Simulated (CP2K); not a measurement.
# BLYP-D3(BJ)/DZVP-MOLOPT-SR-GTH (core potential) run of GeSiH4F2 (SMILES F[SiH](F)[GeH3]), part 2 of 2

CP2K 2026.2. Earlier steps stand in the parts before.

## 3. The triplet, same level

mol.inp reads:

```
&GLOBAL
   PROJECT_NAME mol
   RUN_TYPE ENERGY
   PRINT_LEVEL MEDIUM
&END

&FORCE_EVAL
   METHOD QS
   &DFT
      BASIS_SET_FILE_NAME BASIS_MOLOPT
      POTENTIAL_FILE_NAME GTH_POTENTIALS
      CHARGE 0
      MULTIPLICITY 3
      LSD T
      &QS
         METHOD GPW
         EPS_DEFAULT 1.0E-10
      &END
      &MGRID
         CUTOFF 400
         REL_CUTOFF 50
         NGRIDS 4
      &END
      ! no periodic images
      &POISSON
         PERIODIC NONE
         POISSON_SOLVER MULTIPOLE
      &END
      &SCF
         SCF_GUESS ATOMIC
         EPS_SCF 1.0E-06
         MAX_SCF 40
         &OT ON
            MINIMIZER DIIS
            PRECONDITIONER FULL_ALL
         &END
         &OUTER_SCF
            EPS_SCF 1.0E-06
            MAX_SCF 5
         &END
      &END
      ! exchange and correlation
      &XC
         &XC_FUNCTIONAL BLYP
         &END
         &VDW_POTENTIAL
            POTENTIAL_TYPE PAIR_POTENTIAL
            &PAIR_POTENTIAL
               TYPE DFTD3(BJ)
               PARAMETER_FILE_NAME dftd3.dat
               REFERENCE_FUNCTIONAL BLYP
               R_CUTOFF 15
            &END
         &END
      &END
      ! extra output
      &PRINT
         &MOMENTS
            PERIODIC F
            REFERENCE COM
            MAX_MOMENT 1
         &END
         &MO_CUBES
            NLUMO 1
            NHOMO -1
            WRITE_CUBE F
         &END
         &HIRSHFELD OFF
         &END
      &END
   &END
   ! atoms, cell and kinds
   &SUBSYS
      ! vacuum box
      &CELL
         ABC [angstrom] 11 9.8 9.4
         PERIODIC NONE
      &END
      &COORD
         SCALED T
         F    0.61775000   0.35655612   0.62701064
         Si   0.60303182   0.48839286   0.52951064
         F    0.67968636   0.46188265   0.38848936
         Ge   0.39472273   0.51808673   0.46970213
         H    0.66090455   0.60378061   0.60546809
         H    0.32031364   0.54106633   0.60588298
         H    0.34646818   0.39145408   0.39205319
         H    0.38072273   0.64344388   0.37298936
      &END
      &KIND F
         BASIS_SET DZVP-MOLOPT-SR-GTH-q7
         POTENTIAL GTH-BLYP-q7
      &END
      &KIND Si
         BASIS_SET DZVP-MOLOPT-SR-GTH-q4
         POTENTIAL GTH-BLYP-q4
      &END
      &KIND Ge
         BASIS_SET DZVP-MOLOPT-SR-GTH-q4
         POTENTIAL GTH-BLYP-q4
      &END
      &KIND H
         BASIS_SET DZVP-MOLOPT-SR-GTH-q1
         POTENTIAL GTH-BLYP-q1
      &END
   &END
&END
```

The run is started by

```sh
$ OMP_NUM_THREADS=1 cp2k.psmp -i mol.inp -o mol.out
```

Output:

```text
CP2K| version string:                                       CP2K version 2026.2
 CP2K| Input file name                                                   mol.inp

 GLOBAL| Basis set file name                                        BASIS_MOLOPT
 GLOBAL| Potential file name                                      GTH_POTENTIALS
 GLOBAL| Coordinate file name                                      __STD_INPUT__
 GLOBAL| Method name                                                        CP2K
 GLOBAL| Project name                                                        mol
 GLOBAL| Run type                                                         ENERGY
 GLOBAL| FFT library                                                       FFTW3
 GLOBAL| Diagonalization library                                       ScaLAPACK
 GLOBAL| Global print level                                               MEDIUM
 GLOBAL| Total number of message passing processes                             1
 GLOBAL| Number of threads for this process                                    1
 GLOBAL| CPU model name                                            AMD EPYC 7571

 CELL| Volume [angstrom^3]:                                          1013.320000
 CELL| Vector a [angstrom]:      11.000     0.000     0.000   |a| =    11.000000
 CELL| Vector b [angstrom]:       0.000     9.800     0.000   |b| =     9.800000
 CELL| Vector c [angstrom]:       0.000     0.000     9.400   |c| =     9.400000
 CELL| Angle (b,c), alpha [degree]:                                    90.000000
 CELL| Angle (a,c), beta  [degree]:                                    90.000000
 CELL| Angle (a,b), gamma [degree]:                                    90.000000
 CELL| Numerically orthorhombic:                                             YES
 CELL| Periodicity                                                          NONE

 GENERATE|  Preliminary Number of Bonds generated:                             0
 GENERATE|  Achieved consistency in connectivity generation.

 PW_GRID| Information for grid number                                          1
 PW_GRID| Cutoff [a.u.]                                                     26.3
 PW_GRID| spherical cutoff:                                                   NO
 PW_GRID|   Bounds   1              0      49                Points:          50
 PW_GRID|   Bounds   2              0      49                Points:          50
 PW_GRID|   Bounds   3              0      49                Points:          50
 PW_GRID| Volume element (a.u.^3)  0.5471E-01     Volume (a.u.^3)      6838.2224
 PW_GRID| Grid span                                                    HALFSPACE

 DFT| Spin unrestricted (spin-polarized) Kohn-Sham calculation               UKS
 DFT| Multiplicity                                                             3
 DFT| Number of spin states                                                    2
 DFT| Charge                                                                   0
 DFT| Self-interaction correction (SIC)                                       NO
 DFT| Cutoffs: density                                              1.000000E-10
 DFT|          gradient                                             1.000000E-10
 DFT|          tau                                                  1.000000E-10
 DFT|          cutoff_smoothing_range                               0.000000E+00
 DFT| XC density smoothing                                                  NONE
 DFT| XC derivatives                                                          PW

 FUNCTIONAL| BECKE88:
 FUNCTIONAL| LYP:

 vdW POTENTIAL|                                                   Pair Potential
 vdW POTENTIAL|          DFT-D3 (Version 3.1)
 vdW POTENTIAL|          Potential Form: S. Grimme et al, JCP 132: 154104 (2010)
 vdW POTENTIAL|          BJ Damping: S. Grimme et al, JCC 32: 1456 (2011)
 vdW POTENTIAL|          Cutoff Radius [Bohr]:                             28.35
 vdW POTENTIAL|          s6 Scaling Factor:                               1.0000
 vdW POTENTIAL|          a1 Damping Factor:                               0.4298
 vdW POTENTIAL|          s8 Scaling Factor:                               2.6996
 vdW POTENTIAL|          a2 Damping Factor:                               4.2359
 vdW POTENTIAL|          Cutoff for CN calculation:                   0.1000E-05

 QS| Method:                                                                 GPW
 QS| Density plane wave grid type                        NON-SPHERICAL FULLSPACE
 QS| Number of grid levels:                                                    4
 QS| Density cutoff [a.u.]:                                                200.0
 QS| Multi grid cutoff [a.u.]: 1) grid level                               200.0
 QS|                           2) grid level                                66.7
 QS|                           3) grid level                                22.2
 QS|                           4) grid level                                 7.4
 QS| Grid level progression factor:                                          3.0
 QS| Relative density cutoff [a.u.]:                                        25.0
 QS| Interaction thresholds: eps_pgf_orb:                                1.0E-05
 QS|                         eps_filter_matrix:                          0.0E+00
 QS|                         eps_core_charge:                            1.0E-12
 QS|                         eps_rho_gspace:                             1.0E-10
 QS|                         eps_rho_rspace:                             1.0E-10
 QS|                         eps_gvg_rspace:                             1.0E-05
[... 188 lines left out ...]
  Decoupling Energy:                                               0.0009770299
[... 3 lines left out ...]
  Decoupling Energy:                                               0.0000716537
[... 3 lines left out ...]
  Decoupling Energy:                                               0.0001184169
[... 3 lines left out ...]
  Decoupling Energy:                                               0.0002320088
[... 3 lines left out ...]
  Decoupling Energy:                                               0.0002571157
[... 3 lines left out ...]
  Decoupling Energy:                                               0.0002353646
[... 3 lines left out ...]
  Decoupling Energy:                                               0.0001950765
[... 3 lines left out ...]
  Decoupling Energy:                                               0.0001772477
[... 3 lines left out ...]
  Decoupling Energy:                                               0.0001734399
[... 3 lines left out ...]
  Decoupling Energy:                                               0.0001716075
[... 3 lines left out ...]
  Decoupling Energy:                                               0.0001709700
[... 3 lines left out ...]
  Decoupling Energy:                                               0.0001705811
[... 3 lines left out ...]
  Decoupling Energy:                                               0.0001703954
[... 3 lines left out ...]
  Decoupling Energy:                                               0.0001705447
[... 3 lines left out ...]
  Decoupling Energy:                                               0.0001709876
[... 3 lines left out ...]
  Decoupling Energy:                                               0.0001717088
[... 3 lines left out ...]
  Decoupling Energy:                                               0.0001729059
[... 3 lines left out ...]
  Decoupling Energy:                                               0.0001738648
[... 3 lines left out ...]
  Decoupling Energy:                                               0.0001774083
[... 3 lines left out ...]
  Decoupling Energy:                                               0.0001781112
[... 13 lines left out ...]
  Core Hamiltonian energy:                                     42.81910030635758
[... 1 line left out ...]
  Exchange-correlation energy:                                -13.08143151695535
[... 2 lines left out ...]
  Total energy:                                               -58.51835651889394
[... 14 lines left out ...]
  Step     Update method      Time    Convergence         Total energy    Change
[... 3 lines left out ...]
  Decoupling Energy:                                               0.0001826137
[... 3 lines left out ...]
  Decoupling Energy:                                               0.0001843713
[... 3 lines left out ...]
  Decoupling Energy:                                               0.0001870318
[... 3 lines left out ...]
  Decoupling Energy:                                               0.0001909421
[... 3 lines left out ...]
  Decoupling Energy:                                               0.0001924814
[... 3 lines left out ...]
  Decoupling Energy:                                               0.0001926554
    12 OT DIIS     0.15E+00    4.8     0.00000522       -58.5190591543 -4.42E-08
  Decoupling Energy:                                               0.0001926728
    13 OT DIIS     0.15E+00    5.3     0.00000239       -58.5190591663 -1.20E-08
  Decoupling Energy:                                               0.0001926824
    14 OT DIIS     0.15E+00    5.3     0.00000149       -58.5190591708 -4.54E-09
  Decoupling Energy:                                               0.0001926892
    15 OT DIIS     0.15E+00    5.3     0.00000081       -58.5190591727 -1.88E-09

  *** SCF run converged in    15 steps ***

  Electronic density on regular grids:        -26.0000001203       -0.0000001203
  Core density on regular grids:               25.9999999975       -0.0000000025
  Total charge density on r-space grids:       -0.0000001228
  Total charge density g-space grids:          -0.0000001228

  Overlap energy of the core charge distribution:               0.00000196052555
  Self energy of the core charge distribution:               -153.53842219223617
  Core Hamiltonian energy:                                     42.81845453351652
  Hartree energy:                                              65.29373250412921
  Exchange-correlation energy:                                -13.08097520221024
  Dispersion energy:                                           -0.01185077642975

  Total energy:                                               -58.51905917270488

  outer SCF iter =    2 RMS gradient =   0.81E-06 energy =        -58.5190591727
  outer SCF loop converged in   2 iterations or   55 steps

  Integrated spin density:                                          2.0000000043
  Integrated absolute spin density:                                 2.0270744662
  Ideal and single determinant S**2 :                    2.000000       2.002564

 !-----------------------------------------------------------------------------!
                     Mulliken Population Analysis

 #  Atom  Element  Kind  Atomic population (alpha,beta) Net charge  Spin moment
       1     F        1         3.628252     3.599493    -0.227745     0.028759
       2     Si       2         2.538901     1.375711     0.085388     1.163191
       3     F        1         3.628280     3.598677    -0.226958     0.029603
[... 4 lines of this table left out ...]
       8     H        4         0.522579     0.426147     0.051274     0.096433
 # Total charge and spin       14.000000    12.000000     0.000000     2.000000

 !-----------------------------------------------------------------------------!

 ELECTRIC/MAGNETIC MOMENTS
  Reference Point [Bohr]             10.48133814      8.96382788      8.74466960
  Charges
    Electronic=    -26.00000000    Core=    26.00000000    Total=     0.00000000
  Dipoles are based on the traditional operator.
  Dipole moment [Debye]
    X= -0.2504051E+01 Y=  0.8657986E+00 Z= -0.3738507E+00  Total=      2.6757506

  Eigenvalues of the occupied subspace spin            1
 ---------------------------------------------
      -1.10630414     -1.08878081     -0.56288145     -0.50277506
      -0.43908557     -0.42406346     -0.41156256     -0.38237968
      -0.36447988     -0.36032989     -0.33387007     -0.32756327
      -0.29789740     -0.04565232
 Fermi Energy [eV] :   -1.242263

  Eigenvalues of the occupied subspace spin            2
 ---------------------------------------------
      -1.09840493     -1.08068834     -0.53852294     -0.49353843
      -0.43116442     -0.41182909     -0.39722605     -0.37067619
      -0.35783703     -0.34303486     -0.32553153     -0.31393180
 Fermi Energy [eV] :   -8.542519

  Using OT eigensolver for additional unoccupied orbitals spin            1
  Lowest Eigenvalues of the unoccupied subspace spin            1
 -----------------------------------------------------
 OT| Eigensolver reached convergence in 135 iterations
      -0.03363331

  Using OT eigensolver for additional unoccupied orbitals spin            2
  Lowest Eigenvalues of the unoccupied subspace spin            2
 -----------------------------------------------------
 OT| Eigensolver reached convergence in 93 iterations
      -0.25430410

 HOMO - LUMO gap [eV] :    0.327054
 HOMO - LUMO gap [eV] :    1.622552

 ENERGY| Total FORCE_EVAL ( QS ) energy [hartree]            -58.519059172704878

 MEMORY| Estimated peak process memory [MiB]                                1154

 -------------------------------------------------------------------------------
 ----                             MULTIGRID INFO                            ----
 -------------------------------------------------------------------------------
 count for grid        1:          12884          cutoff [a.u.]          200.00
 count for grid        2:           7025          cutoff [a.u.]           66.67
 count for grid        3:           5540          cutoff [a.u.]           22.22
 count for grid        4:           1131          cutoff [a.u.]            7.41
 total gridlevel count  :          26580

 -------------------------------------------------------------------------------
 -                                                                             -
 -                                T I M I N G                                  -
 -                                                                             -
 -------------------------------------------------------------------------------
 SUBROUTINE                       CALLS  ASD         SELF TIME        TOTAL TIME
                                MAXIMUM       AVERAGE  MAXIMUM  AVERAGE  MAXIMUM
 CP2K                                 1  1.0    0.327    0.327  282.690  282.690
 qs_energies                          1  2.0    0.000    0.000  280.982  280.982
 scf_env_do_scf                       1  3.0    0.000    0.000  276.307  276.307
 scf_env_do_scf_inner_loop           55  4.0    0.012    0.012  267.347  267.347
 qs_ks_update_qs_env                 57  5.0    0.001    0.001  228.177  228.177
 rebuild_ks_matrix                   55  6.0    0.000    0.000  228.165  228.165
 qs_ks_build_kohn_sham_matrix        55  7.0    0.020    0.020  228.165  228.165
 qs_vxc_create                       55  8.0    0.005    0.005  183.270  183.270
 xc_vxc_pw_create                    55  9.0    3.707    3.707  183.265  183.265
 fft_wrap_pw1pw2                   1826 10.4    0.079    0.079  164.222  164.222
 fft_wrap_pw1pw2_200               1160 11.9    1.339    1.339  157.886  157.886
 xc_rho_set_and_dset_create          55 10.0   13.460   13.460  104.631  104.631
 xc_pw_derive                       660 11.0    0.019    0.019  103.273  103.273
 fft3d_s                           1827 12.4   84.597   84.597   84.647   84.647
 xc_pw_divergence                   110 10.0    0.011    0.011   72.241   72.241
 -------------------------------------------------------------------------------

 -------------------------------------------------------------------------------
```

Run time: 4.7 min. Hardware: 1 thread of AMD EPYC, shared host; peak memory 1.1 GiB.

## 4. Outcome

This closing draws on all 2 parts.

Level: BLYP-D3(BJ)/DZVP-MOLOPT-SR-GTH (core potential).

| quantity | value |
| --- | --- |
| singlet: total energy | -58.74100 Eh |
| singlet: dipole moment | 1.84 D |
| singlet: HOMO energy | -7.00 eV |
| singlet: LUMO energy | -0.59 eV |
| singlet: HOMO–LUMO gap | 6.41 eV |
| singlet: dispersion energy | -31.11 kJ/mol |
| triplet: total energy | -58.51906 Eh |
| triplet: dipole moment | 2.68 D |
| triplet: HOMO energy (highest over α and β) | -1.24 eV |
| triplet: dispersion energy | -31.11 kJ/mol |
| triplet: ⟨S²⟩ | 2.003 |
| vertical energy of the triplet above the singlet | 6.039 eV |

**Reading.** At this shape the triplet lies 6.04 eV (139 kcal/mol) above the singlet.
